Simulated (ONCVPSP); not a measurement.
**Pseudopotential generation for Cu: ONCV, PBEsol**

Task: generate the file, and judge it by its errors in other configurations, its logarithmic derivatives, its ghosts and its cutoff.

Program: ONCVPSP 4.0.1.1 (patched build). Reference atom: PBEsol, scalar-relativistic, spherical and spin-unpolarised. All values are calculated.

## 1. Starting point

Typed settings, in words:

* element: copper (Cu, Z = 29)
* type: optimised norm-conserving Vanderbilt (ONCV)
* frozen core: [Ne]
* valence charge: 19
* reference configuration: 3s2 3p6 3d10 4s1
* partial waves: 3s+4s: rc 1.30 bohr, ncon 4, nbas 7, qcut 9.4 1/bohr, 2 projectors; 3p: rc 0.75 bohr, ncon 5, nbas 9, qcut 10.5 1/bohr, 2 projectors, debl 0.9 Ha; 3d: rc 1.60 bohr, ncon 4, nbas 9, qcut 9.3 1/bohr, 2 projectors, debl 1 Ha
* local potential: polynomial inside 0.70 bohr (lpopt 5, dvloc0 0 Ha)
* core correction: polynomial model core, fcfact 0.45

An earlier all-electron run gives the scale for the radii.

All-electron outer shells of the reference configuration (PBEsol, scalar-relativistic, ld1.x):

```csv
shell,level (eV),outermost node (bohr),outermost maximum (bohr)
2p,-916.42,–,0.16
3s,-114.40,0.29,0.61
3p,-72.00,0.26,0.62
3d,-5.06,–,0.60
4s,-4.61,0.89,2.27
4p,-0.64,0.98,3.56
```

## 2. The generation run

Contents of Cu.dat:

```
# ATOM AND REFERENCE CONFIGURATION
# atsym  z   nc   nv     iexc    psfile
  Cu 29.00    3    4  -116133      upf
#
#   n    l    f
    1    0    2.00
    2    0    2.00
    2    1    6.00
    3    0    2.00
    3    1    6.00
    3    2   10.00
    4    0    1.00
#
# PSEUDOPOTENTIAL AND OPTIMIZATION
# lmax
    2
#
#   l,   rc,      ep,       ncon, nbas, qcut
    0    1.30    0.00    4    7    9.40
    1    0.75    0.00    5    9   10.50
    2    1.60    0.00    4    9    9.30
#
# LOCAL POTENTIAL
# lloc, lpopt,  rc(5),   dvloc0
    4    5    0.70    0.00
#
# VANDERBILT-KLEINMAN-BYLANDER PROJECTORs
# l, nproj, debl
    0    2    2.40
    1    2    0.90
    2    2    1.00
#
# MODEL CORE CHARGE
# icmod, fcfact, rcfact
    1    0.45    0.00
#
# LOG DERIVATIVE ANALYSIS
# epsh1, epsh2, depsh
   -6.00    5.00    0.04
#
# OUTPUT GRID
# rlmax, drl
    6.00    0.01
#
# TEST CONFIGURATIONS
# ncnf
    4
# nvcnf
#   n    l    f
    4
    3    0    2.00
    3    1    6.00
    3    2   10.00
    4    0    0.00
#
    4
    3    0    2.00
    3    1    6.00
    3    2    9.00
    4    0    0.00
#
    4
    3    0    2.00
    3    1    6.00
    3    2    8.00
    4    0    0.00
#
    4
    3    0    2.00
    3    1    6.00
    3    2   10.00
    4    0    0.50
#
```

Run with:

```sh
$ oncvpsp.x < Cu.dat > Cu.out
```

What the program wrote to Cu.out (without the consistency checks and plot data):

```text
ONCVPSP  (Optimized Norm-Conservinng Vanderbilt PSeudopotential)
scalar-relativistic version 4.0.1.1, modified

#   n    l    f        energy (Ha)
    1    0    2.00    -3.2497347E+02
    2    0    2.00    -3.9007500E+01
    2    1    6.00    -3.3677990E+01
    3    0    2.00    -4.2042910E+00
    3    1    6.00    -2.6459231E+00
    3    2   10.00    -1.8594224E-01
    4    0    1.00    -1.6936025E-01

Reference configufation results
  iterations    41
  all-electron total energy (Ha)   -1.65349048D+03

Begin loop to  construct optimized pseudo wave functions
and semi-local pseudopoentials for all angular momenta

Calculating optimized projector #   1

 for l=   0

    Fraction of norm inside rc  0.968664
    Optimizing pswf for qcut=   9.41 a_B^-1,  ecut=  44.23 Ha
    Residual kinetic energy error=  1.64D-06 Ha

    Energy error per electron        Cutoff
         Ha          eV             Ha
         0.01000     0.27211       12.28
         0.00100     0.02721       25.62
         0.00010     0.00272       34.26
         0.00001     0.00027       39.84

Calculating optimized projector #   2

 for l=   0

    Fraction of norm inside rc  0.042489
    Optimizing pswf for qcut=   9.41 a_B^-1,  ecut=  44.23 Ha
    Residual kinetic energy error=  3.28D-06 Ha

    Energy error per electron        Cutoff
         Ha          eV             Ha
         0.01000     0.27211        8.67
         0.00100     0.02721       18.49
         0.00010     0.00272       33.28
         0.00001     0.00027       40.89

WARNING wellstate: negative energy specified for n= 4 l=  1
WARNING scattering state with energy  0.25000000
WARNING will be used for the first projector

   Wellstate for l =  1  n =  4
     eigenvalue =   0.2500
     asymptotic potential =   0.7500
     half-point radius =  3.6197

Calculating optimized projector #   1

 for l=   1

    Fraction of norm inside rc  0.560681
    Optimizing pswf for qcut=  10.52 a_B^-1,  ecut=  55.33 Ha
    Residual kinetic energy error=  3.61D-03 Ha

    Energy error per electron        Cutoff
         Ha          eV             Ha
         0.01000     0.27211       34.14
         0.00100     0.02721      202.83
         0.00010     0.00272      427.85
         0.00001     0.00027      485.85

Calculating optimized projector #   2

 for l=   1

    Fraction of norm inside rc  0.030125
    Optimizing pswf for qcut=  10.52 a_B^-1,  ecut=  55.33 Ha
    Residual kinetic energy error=  2.50D-04 Ha

    Energy error per electron        Cutoff
         Ha          eV             Ha
         0.01000     0.27211       24.50
         0.00100     0.02721       34.45
         0.00010     0.00272      105.27
         0.00001     0.00027      509.39

   Wellstate for l =  2  n =  4
     eigenvalue =   0.8141
     asymptotic potential =   1.3141
     half-point radius =  3.3879

Calculating optimized projector #   1

 for l=   2

    Fraction of norm inside rc  0.843075
    Optimizing pswf for qcut=   9.29 a_B^-1,  ecut=  43.20 Ha
    Residual kinetic energy error=  3.82D-05 Ha

    Energy error per electron        Cutoff
         Ha          eV             Ha
         0.01000     0.27211       31.53
         0.00100     0.02721       36.74
         0.00010     0.00272       40.70
         0.00001     0.00027      120.38

Calculating optimized projector #   2

 for l=   2

    Fraction of norm inside rc  0.113784
    Optimizing pswf for qcut=   9.29 a_B^-1,  ecut=  43.20 Ha
    Residual kinetic energy error=  3.74D-05 Ha

    Energy error per electron        Cutoff
         Ha          eV             Ha
         0.01000     0.27211       30.14
         0.00100     0.02721       36.61
         0.00010     0.00272       41.34
         0.00001     0.00027       59.69

Construct Vanderbilt / Kleinmman-Bylander projectors

B matrix Hermiticity error, ll=   0
   1   2    4.1970E-04

  Orthonormal projector coefficients  1.9146E+01  2.8128E+00

B matrix Hermiticity error, ll=   1
   1   2    3.5392E-04

  Orthonormal projector coefficients  3.0393E+01  7.9055E+00

B matrix Hermiticity error, ll=   2
   1   2    1.1755E-04

  Orthonormal projector coefficients -5.6492E+00 -4.1481E+00

Model core correction analysis
  based on d2Exc/dn_idn_j

d2excae - all-electron derivatives

   -4.240682D-02   -3.943554D-02   -2.741607D-02   -1.366194D-03
   -3.944239D-02   -3.790038D-02   -2.696283D-02   -1.437988D-03
   -2.749989D-02   -2.707940D-02   -2.301680D-02   -1.750188D-03
   -1.540202D-03   -1.725180D-03   -2.308028D-03   -7.908690D-04

d2excps - pseudofunction derivatives with no core correction

   -5.734010D-02   -4.448695D-02   -2.438890D-02   -2.270677D-03
   -4.449487D-02   -4.203124D-02   -2.625236D-02   -1.729612D-03
   -2.447238D-02   -2.636888D-02   -2.396786D-02   -1.509255D-03
   -2.445411D-03   -2.016783D-03   -2.067099D-03   -8.158113D-04

rms 2nd derivative error    4.424926E-03

Polynomial model core charge

d2excps - pseudofunction derivatives with core correction

   -4.137996D-02   -3.917653D-02   -2.371479D-02   -1.478616D-03
   -3.918321D-02   -3.932259D-02   -2.586418D-02   -1.473778D-03
   -2.379836D-02   -2.598065D-02   -2.394887D-02   -1.475598D-03
   -1.652587D-03   -1.760933D-03   -2.033441D-03   -7.764637D-04

rms 2nd derivative error    1.459325E-03

Pseudoatom total energy -187.461180

Diagnostic tests using Vanderbilt-Kleinman-Bylander pseudopotentials
  1 or more projectors used as specified by nproj input data

   l    rcore       rmatch      e in        delta e   norm test  slope test

   0   1.3049077   1.3445275  -4.2042910   0.0000073   1.0002405   1.0002153
   0   1.3049077   1.3445275  -0.1693602   0.0000039   1.0000361   1.0000282

   1   0.7526024   0.7754530  -2.6459231  -0.0000790   1.0002239   1.0003193
   1   0.7526024   0.7754530   0.2500000   0.0000528   1.0005189   1.0005189

   2   1.6088262   1.6576736  -0.1859422  -0.0000021   1.0001270   1.0001330
   2   1.6088262   1.6576736   0.8140578   0.0000070   1.0002264   1.0002264

 Testing for bound ghosts
   n   l    E NL Schr. Eq   E Basis Diag.   E Cutoff

   1   0       -4.204284       -4.204278    111.89
   2   0       -0.169356       -0.030363    111.89

   2   1       -2.646002       -2.636830    696.29

   3   2       -0.185944       -0.184212    171.37

 Testing for highly-localized positive-energy ghosts
       l    <radius>/rc     E Basis Diag.   E Cutoff

Test configuration 0

   n   l     f        eae           eps        diff
   1   0  2.0000 -324.97347039
   2   0  2.0000  -39.00749990
   2   1  6.0000  -33.67798976
   3   0  2.0000   -4.20429104   -4.20428375    7.29D-06
   3   1  6.0000   -2.64592314   -2.64600211   -7.90D-05
   3   2 10.0000   -0.18594224   -0.18594438   -2.14D-06
   4   0  1.0000   -0.16936025   -0.16935640    3.85D-06

    Total energies and differences
      AE_ref= -1.65349048D+03  AE_tst= -1.65349048D+03  dif=  0.00D+00
      PS_ref= -1.87461180D+02  PS_tst= -1.87461180D+02  dif=  3.30D-12
      PSP excitation error= -3.30D-12

Test configuration 1

   n   l     f        eae           eps        diff
   1   0  2.0000 -325.28907822
   2   0  2.0000  -39.31314948
   2   1  6.0000  -33.98450218
   3   0  2.0000   -4.51954537   -4.52022280   -6.77D-04
   3   1  6.0000   -2.96243084   -2.96220469    2.26D-04
   3   2 10.0000   -0.50135177   -0.50212261   -7.71D-04

    Total energies and differences
      AE_ref= -1.65349048D+03  AE_tst= -1.65319260D+03  dif=  2.98D-01
      PS_ref= -1.87461180D+02  PS_tst= -1.87163665D+02  dif=  2.98D-01
      PSP excitation error=  3.62D-04

Test configuration 2

   n   l     f        eae           eps        diff
   1   0  2.0000 -325.91458699
   2   0  2.0000  -39.95090070
   2   1  6.0000  -34.62084051
   3   0  2.0000   -5.14282741   -5.14150733    1.32D-03
   3   1  6.0000   -3.58067272   -3.57954976    1.12D-03
   3   2  9.0000   -1.08797326   -1.08551065    2.46D-03

    Total energies and differences
      AE_ref= -1.65349048D+03  AE_tst= -1.65240935D+03  dif=  1.08D+00
      PS_ref= -1.87461180D+02  PS_tst= -1.86380530D+02  dif=  1.08D+00
      PSP excitation error=  4.83D-04

Test configuration 3

psatom: WARNING lschvkbb convergence error n,l,iter=   3   2   3
ea(ii),et,emin,emax -1.859444E-01 -2.045388E-01 -2.045388E-01 -2.045388E-01
run_config: WARNING for fully non-local PS atom, stg. 1
 WARNING no output for configuration 4

Test configuration 4

   n   l     f        eae           eps        diff
   1   0  2.0000 -325.12316888
   2   0  2.0000  -39.15283676
   2   1  6.0000  -33.82370859
   3   0  2.0000   -4.35395164   -4.35419608   -2.44D-04
   3   1  6.0000   -2.79618779   -2.79609067    9.71D-05
   3   2 10.0000   -0.33606044   -0.33638683   -3.26D-04
   4   0  0.5000   -0.29626268   -0.29595594    3.07D-04

    Total energies and differences
      AE_ref= -1.65349048D+03  AE_tst= -1.65337449D+03  dif=  1.16D-01
      PS_ref= -1.87461180D+02  PS_tst= -1.87345307D+02  dif=  1.16D-01
      PSP excitation error=  1.12D-04
```

Wall time 6.3 s (1 thread of Neoverse-N1, shared host).

The projector energies used in the p channel were -2.646, 0.250 Ha; the program set a typed value aside.

Partial waves on a coarse radial grid (AE all-electron, PS pseudo):

```csv
r (bohr),3s AE,3s PS
0.080,-0.1634,0.2517
0.160,-0.7050,0.4917
0.240,-0.3715,0.7090
0.320,0.2517,0.8933
0.400,0.7926,1.0365
0.480,1.1383,1.1329
0.560,1.2969,1.1799
0.640,1.3172,1.1791
0.720,1.2503,1.1359
0.800,1.1360,1.0587
0.880,1.0017,0.9578
0.960,0.8648,0.8441
1.040,0.7350,0.7273
1.120,0.6174,0.6154
1.200,0.5139,0.5136
1.280,0.4247,0.4246
1.360,0.3490,0.3489
1.440,0.2855,0.2855
1.520,0.2327,0.2326
1.600,0.1891,0.1890
1.680,0.1532,0.1531
1.760,0.1239,0.1238
1.840,0.1000,0.0999
1.920,0.0806,0.0805
2.000,0.0648,0.0648
2.080,0.0521,0.0521
```

Densities times 4π (e/bohr³); a dash where the program caps the true core:

```csv
r (bohr),pseudo valence,true core,model core
0.080,23.26,–,580
0.240,39.06,481.8,302.6
0.400,55.71,33.33,33.33
0.560,58.16,1.854,1.854
0.720,43.48,0.09865,0.09865
0.880,25.46,0.005248,0.005248
1.040,12.52,0.0002849,0.0002849
1.200,5.761,1.583e-05,1.583e-05
1.360,2.831,9.132e-07,9.132e-07
1.520,1.59,7.482e-08,7.482e-08
1.680,0.9779,0,0
1.840,0.6366,0,0
2.000,0.4337,0,0
```

## 3. Transferability, from the output's test configurations

1 test gave no usable energy difference (3s2 3p6 3d8 4s0).

Energies count from the reference configuration 3s2 3p6 3d10 4s1; the error is all-electron less pseudo.

```csv
valence configuration,charge,ΔE all-electron (eV),error AE − PS (meV)
3s2 3p6 3d10 4s0,+1,8.106,+9.9
3s2 3p6 3d9 4s0,+2,29.419,+13
3s2 3p6 3d10 4s0.5,+0.5,3.156,+3.0
```

## 4. Scattering by logarithmic derivatives

Taken from the files of the generation run. The phase is arctan(r·R′/R) of the radial function R, unwrapped, with energies in Ha. A pole is an energy at which the radial function vanishes at the test radius. The pseudo phase is shifted by a multiple of π to meet the all-electron one at the reference energy. Levels narrower than the energy grid can be missing from the poles. The last column is the largest difference on the grid between −0.5 and +0.5 Ha.

```tsv
channel	radius (bohr)	reference (Ha)	poles AE	poles PS	window around the reference with phases within 0.05 rad (Ha)	largest difference near zero (rad)
s	1.32	-0.17	-3.80	-3.80	the whole range	0.000
p	0.76	-2.65	none	none	the whole range	0.000
d	1.63	-0.19	0.17	0.17	the whole range	0.000
```

Phases (rad) along the scan:

```csv
E (Ha),s AE,s PS,p AE,p PS
-5.96,1.111,1.111,-0.079,-0.079
-5.40,0.936,0.936,-0.292,-0.292
-4.84,0.203,0.203,-0.495,-0.495
-4.28,-1.262,-1.262,-0.675,-0.675
-3.72,-1.597,-1.597,-0.827,-0.827
-3.16,-1.724,-1.724,-0.951,-0.951
-2.60,-1.804,-1.804,-1.052,-1.052
-2.04,-1.874,-1.875,-1.135,-1.135
-1.48,-1.949,-1.949,-1.203,-1.203
-0.92,-2.041,-2.041,-1.260,-1.260
-0.36,-2.167,-2.167,-1.309,-1.309
0.20,-2.358,-2.358,-1.350,-1.350
0.76,-2.665,-2.666,-1.386,-1.386
1.32,-3.126,-3.127,-1.418,-1.418
1.88,-3.620,-3.622,-1.446,-1.446
2.44,-3.975,-3.978,-1.472,-1.472
3.00,-4.193,-4.196,-1.495,-1.495
3.56,-4.330,-4.333,-1.516,-1.516
4.12,-4.422,-4.426,-1.536,-1.536
4.68,-4.488,-4.492,-1.555,-1.555
```

## 5. Plane-wave cutoff and ghosts

From the same output: the cutoffs (Ha) at which the residual kinetic energy of the hardest occupied pseudo-wave falls to 1 and 0.1 mHa per electron are 203 Ha and 428 Ha.

The program's own ghost test: no bound ghost flagged; no localised positive-energy state flagged.

Cutoff (Ha) at which the first wave of each channel reaches a given error (Ha per electron):

```csv
error,s,p,d
1.0e-02,12.3,34.1,31.5
3.2e-03,14.6,60.3,34.1
1.0e-03,25.6,202.8,36.7
3.2e-04,30.5,378.6,38.7
1.0e-04,34.3,427.8,40.7
3.2e-05,37.1,460.6,45.2
1.0e-05,39.8,485.8,120.4
```

## 6. Summary of results

| quantity | value |
| --- | --- |
| cutoffs for 1 and 0.1 mHa per electron, occupied waves | 203 Ha and 428 Ha |
| bound ghosts | none found |
| GHOST(+) flags | none at low energy |
| largest test error (AE − PS) | +13 meV, for 3s2 3p6 3d9 4s0 (1 test unsolved) |
| largest phase difference near zero energy, channels read | 0.000 rad |
| rms error of d²Exc/dn², without and with the model core | 4.42 and 1.46 mHa |
| projector energies reset by the program | p: -2.646, 0.250 Ha |

**Reading.** By total energies transferability is good where solved: the largest error is 13 meV on 29.4 eV, for 3s2 3p6 3d9 4s0. Of the tests 1 gave no usable energy difference, which is a warning in itself. The potential is very hard: the looser tolerance needs 203 Ha. At the looser tolerance the 3p wave is the slowest; 3d needs 37 Ha. It is free of bound ghosts as far as tested. Near zero energy the phases of the channels with partial waves agree within 0.001 rad. All of this concerns the isolated atom, not yet a solid.
